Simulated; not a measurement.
# NaClO4: convergence with k mesh

Crystal: NaClO4.

```xyz
6
Lattice="0.0000 3.6250 3.6250 3.6250 0.0000 3.6250 3.6250 3.6250 0.0000" Properties=species:S:1:pos:R:3 pbc="T T T"
Cl    0.0000    0.0000    0.0000
Na    3.6250    3.6250    3.6250
O     6.3293    4.5457    4.5457
O     6.3293    6.3293    6.3293
O     4.5457    4.5457    6.3293
O     4.5457    6.3293    4.5457
```

```yaml
Program: an electronic-structure code
Task: convergence study
Functional: LDA
Potentials_or_basis: built-in PAW
Cutoff: "420 eV (not typed: the program's choice for these potentials)"
k_mesh: 2 × 2 × 2
Occupations: gaussian, width 0.1 eV
Spin: no spin polarisation
```

These are the settings of the first run; the series varies k mesh, with any setting tied to it.

Hardware: 2 threads of Arm Neoverse V2, with other jobs on the host.

Task: The values tried are 2 × 2 × 2, 3 × 3 × 3, 4 × 4 × 4, 5 × 5 × 5, 6 × 6 × 6, 7 × 7 × 7, 9 × 9 × 9, 11 × 11 × 11, loosest first. From which on does the gap on the mesh stay within 0.01 eV of the tightest run that finished?

Result: From 3 × 3 × 3 on.

```
      k mesh  energy less the tightest run, at zero smearing (meV/atom)  pressure (GPa)  largest force (eV/Å)  gap on the mesh (eV)  SCF cycles  CPU time (s)  peak memory (GiB)
   2 × 2 × 2                                                      34.27          -14.85                 4.943                 2.162           7          0.76               0.28
   3 × 3 × 3                                                       2.75          -15.06                 4.604                 2.185           7           1.1               0.28
   4 × 4 × 4                                                       0.11          -15.05                 4.557                 2.186           7           1.6               0.28
   5 × 5 × 5                                                      -0.04          -15.05                 4.550                 2.187           7           2.1               0.29
   6 × 6 × 6                                                       0.07          -15.05                 4.549                 2.187           7           3.1                0.3
   7 × 7 × 7                                                       0.02          -15.05                 4.549                 2.187           7             4                0.3
   9 × 9 × 9                                                       0.03          -15.05                 4.549                 2.187           7           6.6               0.33
11 × 11 × 11                                                       0.00          -15.05                 4.549                 2.187           7            10               0.36
```

Against the tightest run, the energy stays within 1 meV/atom from 4 × 4 × 4 on; the pressure stays within 0.1 GPa from 3 × 3 × 3 on; the largest force stays within 0.005 eV/Å from 5 × 5 × 5 on. Meshes of other sizes hit other points, so gaps and Fermi surfaces needn't settle smoothly. The tightest run that finished is the yardstick and may itself not be fully converged.

Caveat, for the tightest run too: odd divisions of the mesh miss points on the zone boundary, where band edges often lie, so the gap on the mesh can be too wide; so large a pressure means that the cell lies far from this level's equilibrium, or that cutoff or potentials fall short; the pressure holds a Pulay correction of +0.7 GPa for the finite cutoff; the PAW data sets come from PBE, with cores solved anew for the run's functional, which leaves a small shift of forces and pressure; forces of over 1 eV/Å show positions far from the minimum, so gaps and moduli don't describe the material at rest.
